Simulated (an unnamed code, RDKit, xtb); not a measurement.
# C4H5BF2O2: ranking a sample of isomers, part 2 of 2

Which of a sample of isomers of C4H5BF2O2 is the most stable in the gas at 298.15 K, and what are its properties? The sample is small against all isomers, and the most stable one of this formula need not be in it.

xtb, the unnamed code and PySCF; isolated molecules.

## (6) After refinement

```csv
label,spin,r2SCAN-D4/def2-SVP (kcal/mol),"B3LYP-D3(BJ)/def2-SVP, relaxed (kcal/mol)",time
c653b,singlet,0.0,0.0,85 s
c653a,singlet,5.5,4.5,69 s
c459a,singlet,2.1,4.8,98 s
c681c,singlet,7.4,8.8,37 s
c367a,singlet,10.6,9.0,64 s
c419c,singlet,16.5,16.2,40 s
```

c653b: Bond lengths: C1–C2 1.494 Å, C3–C4 1.329 Å, C4–B5 1.599 Å, B5–F6 1.365 Å, B5–F7 1.364 Å, C2–O8 1.240 Å, B5–O8 1.663 Å, C2–O9 1.308 Å, C3–O9 1.414 Å, C1–H10 1.103 Å, C1–H11 1.097 Å, C1–H12 1.097 Å, C3–H13 1.090 Å, C4–H14 1.095 Å. Some angles: C1–C2–O8 121.0°, C1–C2–O9 114.8°, O8–C2–O9 124.2°, C3–C4–B5 122.8°, C4–C3–O9 122.6°, C4–B5–F6 115.3°, C4–B5–F7 115.3°, C4–B5–O8 103.3°, F6–B5–F7 114.2°, F6–B5–O8 103.2°.

c653a: Bond lengths: C1–C2 1.500 Å, C3–C4 1.344 Å, C4–B5 1.542 Å, B5–F6 1.328 Å, B5–F7 1.325 Å, C2–O8 1.198 Å, C2–O9 1.380 Å, C3–O9 1.361 Å, C1–H10 1.101 Å, C1–H11 1.101 Å, C1–H12 1.096 Å, C3–H13 1.094 Å, C4–H14 1.094 Å. Some angles: C1–C2–O8 127.2°, C1–C2–O9 109.8°, O8–C2–O9 123.0°, C3–C4–B5 126.0°, C4–C3–O9 121.7°, C4–B5–F6 120.1°, C4–B5–F7 123.6°, F6–B5–F7 116.3°, C2–O9–C3 119.0°, C2–C1–H10 109.7°.

c459a: Bond lengths: C1–C2 1.496 Å, C2–C3 1.548 Å, C2–C4 1.548 Å, C3–C4 1.471 Å, C2–B5 1.551 Å, B5–F6 1.318 Å, B5–F7 1.331 Å, C1–O8 1.210 Å, C1–O9 1.344 Å, O9–H10 0.973 Å, C3–H11 1.092 Å, C3–H12 1.092 Å, C4–H13 1.092 Å, C4–H14 1.092 Å. Some angles: C1–C2–C3 113.4°, C1–C2–C4 113.4°, C1–C2–B5 123.6°, C3–C2–C4 56.7°, C3–C2–B5 115.8°, C4–C2–B5 115.7°, C2–C1–O8 124.4°, C2–C1–O9 113.4°, O8–C1–O9 122.3°, C2–C3–C4 61.6°.

c681c: Bond lengths: C1–C2 1.528 Å, C2–C3 1.539 Å, C3–C4 1.512 Å, C4–B5 1.567 Å, B5–F6 1.325 Å, B5–F7 1.321 Å, C1–O8 1.188 Å, C1–O9 1.370 Å, C3–O9 1.469 Å, C2–H10 1.100 Å, C2–H11 1.098 Å, C3–H12 1.101 Å, C4–H13 1.105 Å, C4–H14 1.106 Å. Some angles: C1–C2–C3 83.8°, C2–C1–O8 137.9°, C2–C1–O9 94.1°, O8–C1–O9 127.9°, C2–C3–C4 118.4°, C2–C3–O9 89.8°, C4–C3–O9 112.4°, C3–C4–B5 114.3°, C4–B5–F6 121.7°, C4–B5–F7 121.6°.

## (7) Harmonic analysis of the finalists

The lowest few in one piece go on as finalists (c419c drops out). In this search the thermal terms come from GFN2-xTB at its own nearest minimum. The first, c653b:

start.xyz

```xyz
14
c653b
C      1.585546     1.058012     1.541594
C      1.167062    -0.257093     0.970589
C      0.763148    -1.481160    -1.022884
C      0.348050    -2.574797    -0.392461
B      0.273194    -2.679098     1.201062
F     -0.986590    -2.742321     1.721803
F      1.156759    -3.548792     1.770055
O      0.819550    -1.191767     1.707060
O      1.174587    -0.315604    -0.335846
H      0.679160     1.654932     1.737678
H      2.222420     1.606592     0.837168
H      2.096154     0.894835     2.499276
H      0.856899    -1.297460    -2.093103
H      0.055992    -3.414372    -1.031203
```

On the command line:

```bash
xtb start.xyz --gfn 2 --ohess tight
```

Standard output, shortened:

```text
[...]
         ::                     SUMMARY                     ::
         :::::::::::::::::::::::::::::::::::::::::::::::::::::
         :: total energy             -30.043901469612 Eh    ::
         :: gradient norm              0.000227498108 Eh/a0 ::
         :: HOMO-LUMO gap              3.166897220286 eV    ::
         ::.................................................::
         :: SCC energy               -30.288926293225 Eh    ::
         :: -> isotropic ES            0.106548473924 Eh    ::
         :: -> anisotropic ES         -0.000713758994 Eh    ::
         :: -> anisotropic XC         -0.002044717473 Eh    ::
         :: -> dispersion             -0.008883676539 Eh    ::
         :: repulsion energy           0.245024823613 Eh    ::
         :: add. restraining           0.000000000000 Eh    ::
         :: total charge              -0.000000000000 e     ::
         :::::::::::::::::::::::::::::::::::::::::::::::::::::
[...]
          | TOTAL ENERGY              -30.043901469611 Eh   |
          | TOTAL ENTHALPY            -29.942434776432 Eh   |
          | TOTAL FREE ENERGY         -29.986694652609 Eh   |
          | GRADIENT NORM               0.000227472900 Eh/α |
[...]
```

## (8) Zero-point energy and free-energy terms

As xtb prints them, at 298.15 K, with its own treatment of low modes:

```csv
label,SMILES,spin,lowest mode (cm⁻¹),zero-point (kcal/mol),G − E (kcal/mol)
c653b,CC1=[O+]C=C[B-](F)(F)O1,singlet,31,57.4,35.9
c653a,CC(=O)O/C=C\B(F)F,singlet,24,57.2,34.4
c459a,O=C(O)C1(B(F)F)CC1,singlet,20i,58.5,37.7
c681c,O=C1C[C@H](CB(F)F)O1,singlet,25,58.6,36.8
c367a,C/C(=C\B(F)F)OC=O,singlet,27,57.4,35.1
```

c459a keeps an imaginary mode, a small one that points to a nearly free motion; the harmonic terms are rough for it.

## (9) Last filter: a higher level

Single points at CCSD(T)/def2-SVP + MP2/def2-TZVPP - MP2/def2-SVP on the refined geometries decide the order.

c653b, CCSD(T)/def2-SVP:

input.yaml

```yaml
crystal:
  periodic: [false, false, false]
  atoms:
    - {symbol: C, position_ang: [1.585546, 1.058012, 1.541594]}
    - {symbol: C, position_ang: [1.167062, -0.257093, 0.970589]}
    - {symbol: C, position_ang: [0.763148, -1.481160, -1.022884]}
    - {symbol: C, position_ang: [0.348050, -2.574797, -0.392461]}
    - {symbol: B, position_ang: [0.273194, -2.679098, 1.201062]}
    - {symbol: F, position_ang: [-0.986590, -2.742321, 1.721803]}
    - {symbol: F, position_ang: [1.156759, -3.548792, 1.770055]}
    - {symbol: O, position_ang: [0.819550, -1.191767, 1.707060]}
    - {symbol: O, position_ang: [1.174587, -0.315604, -0.335846]}
    - {symbol: H, position_ang: [0.679160, 1.654932, 1.737678]}
    - {symbol: H, position_ang: [2.222420, 1.606592, 0.837168]}
    - {symbol: H, position_ang: [2.096154, 0.894835, 2.499276]}
    - {symbol: H, position_ang: [0.856899, -1.297460, -2.093103]}
    - {symbol: H, position_ang: [0.055992, -3.414372, -1.031203]}
basis:
  gaussian:
    orbitals: def2-SVP
correlation:
  method: ccsd_t
  frozen_orbitals: {C: 1, O: 1, F: 1, B: 1, H: 0}
```

On the command line:

```bash
dft run input.yaml --threads 4 --pin off --max-ram 7830MiB --events-out events.jsonl --progress --plain --runs-dir runs
```

Standard output, shortened:

```text
Warning: RAYON_NUM_THREADS=4 ignored (pool sized by the plan → 4); use --threads N
Functional definition: HF
  name "HF"
[...]
1499 factors; integrals over basis functions are off by at most 1.3e-3 eV
[...]
mean field -14351.36848710 eV, -527.4030641940 hartree, gradient 1.3e-6 eV, S^2 0.000000; 0 other end points of the search recorded, 0 dependent functions left out
9 core orbitals not correlated: weight in the atoms' cores, before any rotation towards them, 1.000 or more for the frozen orbitals, at most 0.000 for the correlated occupied ones
reference -14351.36848710 eV, -527.4030641940 hartree; 25, 25 occupied and 117, 117 virtual orbitals, 1499 factors
second order -36.22066227 eV of doubles, -0.00000000 eV of singles
cycle   1  -36.32652155 eV  change   -1.1e-1 eV  update   1.5e-1
[...]
cycle  11  -37.46464769 eV  change    2.6e-5 eV  update   1.0e-5
perturbative correction -1.12053096 eV, -0.0411787531 hartree
Total energy: -14389.95366574 eV, -528.8210433551 hartree
```

Run time: 68 s. Hardware: 4 threads of Arm Neoverse V1, shared host; peak memory 1.6 GiB.

## (10) c653b at MP2/def2-TZVPP

Edit input.yaml of step 9 so:

```diff
@@ -18,6 +18,3 @@
 basis:
-  gaussian:
-    orbitals: def2-SVP
-correlation:
-  method: ccsd_t
-  frozen_orbitals: {C: 1, O: 1, F: 1, B: 1, H: 0}
+  gaussian: {orbitals: def2-TZVPP}
+correlation: {method: mp2, frozen_orbitals: {C: 1, O: 1, F: 1, B: 1, H: 0}}
```

On the command line:

```bash
dft run input.yaml --threads 4 --pin off --max-ram 7830MiB --events-out events.jsonl --progress --plain --runs-dir runs
```

Standard output, shortened:

```text
Warning: RAYON_NUM_THREADS=4 ignored (pool sized by the plan → 4); use --threads N
[... 2 set-up lines as earlier in the session ...]
[...]
2197 factors; integrals over basis functions are off by at most 1.1e-3 eV
[...]
mean field -14368.49941318 eV, -528.0326141157 hartree, gradient 1.4e-6 eV, S^2 0.000000; 0 other end points of the search recorded, 0 dependent functions left out
9 core orbitals not correlated: weight in the atoms' cores, before any rotation towards them, 1.000 or more for the frozen orbitals, at most 0.000 for the correlated occupied ones
reference -14368.49941318 eV, -528.0326141157 hartree; 25, 25 occupied and 315, 315 virtual orbitals, 2197 factors
second order -45.92042926 eV of doubles, -0.00000000 eV of singles
Total energy: -14414.41984244 eV, -529.7201587651 hartree
```

Wall time 12 s (4 threads of Arm Neoverse V1, shared host); peak memory 1.3 GiB.

## (11) c653a at CCSD(T)/def2-SVP

input.yaml

```yaml
crystal:
  periodic: [false, false, false]
  atoms:
    - {symbol: C, position_ang: [-2.011644, 1.529835, -0.717232]}
    - {symbol: C, position_ang: [-1.182142, 0.622358, 0.142911]}
    - {symbol: C, position_ang: [1.073524, 0.012228, 0.482031]}
    - {symbol: C, position_ang: [2.386375, 0.101334, 0.206150]}
    - {symbol: B, position_ang: [3.029783, 1.012513, -0.858628]}
    - {symbol: F, position_ang: [4.346640, 1.007458, -1.032597]}
    - {symbol: F, position_ang: [2.338399, 1.829281, -1.639925]}
    - {symbol: O, position_ang: [-1.571561, -0.121690, 0.997954]}
    - {symbol: O, position_ang: [0.150955, 0.755255, -0.187308]}
    - {symbol: H, position_ang: [-1.681212, 2.571367, -0.584315]}
    - {symbol: H, position_ang: [-1.858164, 1.276842, -1.777481]}
    - {symbol: H, position_ang: [-3.069483, 1.427402, -0.449923]}
    - {symbol: H, position_ang: [0.644186, -0.644465, 1.244580]}
    - {symbol: H, position_ang: [3.033990, -0.543088, 0.807514]}
basis:
  gaussian:
    orbitals: def2-SVP
correlation:
  method: ccsd_t
  frozen_orbitals: {C: 1, O: 1, F: 1, B: 1, H: 0}
```

On the command line:

```bash
dft run input.yaml --threads 4 --pin off --max-ram 7830MiB --events-out events.jsonl --progress --plain --runs-dir runs
```

Standard output, shortened:

```text
Warning: RAYON_NUM_THREADS=4 ignored (pool sized by the plan → 4); use --threads N
[... 2 set-up lines as earlier in the session ...]
[...]
1501 factors; integrals over basis functions are off by at most 1.4e-3 eV
[...]
mean field -14351.29753461 eV, -527.4004567380 hartree, gradient 9.1e-7 eV, S^2 0.000000; 0 other end points of the search recorded, 0 dependent functions left out
9 core orbitals not correlated: weight in the atoms' cores, before any rotation towards them, 1.000 or more for the frozen orbitals, at most 0.000 for the correlated occupied ones
reference -14351.29753461 eV, -527.4004567380 hartree; 25, 25 occupied and 117, 117 virtual orbitals, 1501 factors
second order -36.12377841 eV of doubles, -0.00000000 eV of singles
cycle   1  -36.20693256 eV  change   -8.3e-2 eV  update   1.5e-1
[...]
cycle  10  -37.35483548 eV  change   -4.6e-5 eV  update   2.2e-5
perturbative correction -1.11074164 eV, -0.0408190023 hartree
Total energy: -14389.76311173 eV, -528.8140406242 hartree
```

It took 61 s on 4 threads of Arm Neoverse V1, shared host; peak memory 1.6 GiB.

## (12) Putting it together

Energies in kcal/mol from c653b; G adds the thermal terms to the CCSD(T)/def2-SVP + MP2/def2-TZVPP - MP2/def2-SVP energy. The columns left of the relaxed level are at the tight-binding geometries.

```
label                   SMILES     spin  GFN2-xTB  HF/STO-3G  r2SCAN-D4/def2-SVP  B3LYP-D3(BJ)/def2-SVP  HF/def2-SVP  MP2/def2-SVP  CCSD(T)/def2-SVP + MP2/def2-TZVPP - MP2/def2-SVP    G  share at equilibrium     T1
c653b  CC1=[O+]C=C[B-](F)(F)O1  singlet       0.0        0.0                 0.0                    0.0          0.0           0.0                                               0.0  0.0                98.3 %  0.015
c653a        CC(=O)O/C=C\B(F)F  singlet       9.4       12.2                 5.5                    4.5          1.6           3.9                                               4.1  2.6                 1.2 %  0.015
c459a       O=C(O)C1(B(F)F)CC1  singlet       6.5       15.8                 2.1                    4.8          2.7          -3.9                                               1.4  3.2                 0.4 %  0.014
c681c     O=C1C[C@H](CB(F)F)O1  singlet       6.6       -7.0                 7.4                    8.8          9.3           4.4                                               5.1  6.0               < 0.1 %  0.015
c367a        C/C(=C\B(F)F)OC=O  singlet      12.8       20.5                10.6                    9.0          8.7           8.0                                               8.6  7.9               < 0.1 %  0.015
```

Lowest found: c653b, `CC1=[O+]C=C[B-](F)(F)O1`, a singlet. Bond lengths: C1–C2 1.494 Å, C3–C4 1.329 Å, C4–B5 1.599 Å, B5–F6 1.365 Å, B5–F7 1.364 Å, C2–O8 1.240 Å, B5–O8 1.663 Å, C2–O9 1.308 Å, C3–O9 1.414 Å, C1–H10 1.103 Å, C1–H11 1.097 Å, C1–H12 1.097 Å, C3–H13 1.090 Å, C4–H14 1.095 Å. Some angles: C1–C2–O8 121.0°, C1–C2–O9 114.8°, O8–C2–O9 124.2°, C3–C4–B5 122.8°, C4–C3–O9 122.6°, C4–B5–F6 115.3°, C4–B5–F7 115.3°, C4–B5–O8 103.3°, F6–B5–F7 114.2°, F6–B5–O8 103.2°.

```xyz
14

C     1.5855    1.0580    1.5416
C     1.1671   -0.2571    0.9706
C     0.7631   -1.4812   -1.0229
C     0.3481   -2.5748   -0.3925
B     0.2732   -2.6791    1.2011
F    -0.9866   -2.7423    1.7218
F     1.1568   -3.5488    1.7701
O     0.8196   -1.1918    1.7071
O     1.1746   -0.3156   -0.3358
H     0.6792    1.6549    1.7377
H     2.2224    1.6066    0.8372
H     2.0962    0.8948    2.4993
H     0.8569   -1.2975   -2.0931
H     0.0560   -3.4144   -1.0312
```

## (13) What came out

What follows sums up all 2 parts.

| quantity | value |
| --- | --- |
| lowest structure found | CC1=[O+]C=C[B-](F)(F)O1, singlet |
| next finalist | CC(=O)O/C=C\B(F)F, singlet, 2.6 kcal/mol higher in G |
| share at equilibrium, among the finalists | 98.3 % |
| funnel | 24 starts, 19 minima at GFN2-xTB, 16 screening runs, 6 relaxed, 5 ranked |

What this shows: The search ends on `CC1=[O+]C=C[B-](F)(F)O1`. The margin, 2.6 kcal/mol, is modest. GFN2-xTB, r2SCAN-D4/def2-SVP, B3LYP-D3(BJ)/def2-SVP and HF/def2-SVP already put its bonding pattern lowest among the structures in one piece; HF/STO-3G favours the singlet O=C1COC[C@@H]1B(F)F (c419c, not a finalist); MP2/def2-SVP favours the singlet O=C(O)C1(B(F)F)CC1. One minimum inside the window was never screened. The search is not exhaustive (a finite list of starts, one conformer a finalist), so a lower isomer can't be ruled out. Only 10 drawn patterns were tried, so whole families of isomers are missing, and the result ranks this sample alone.
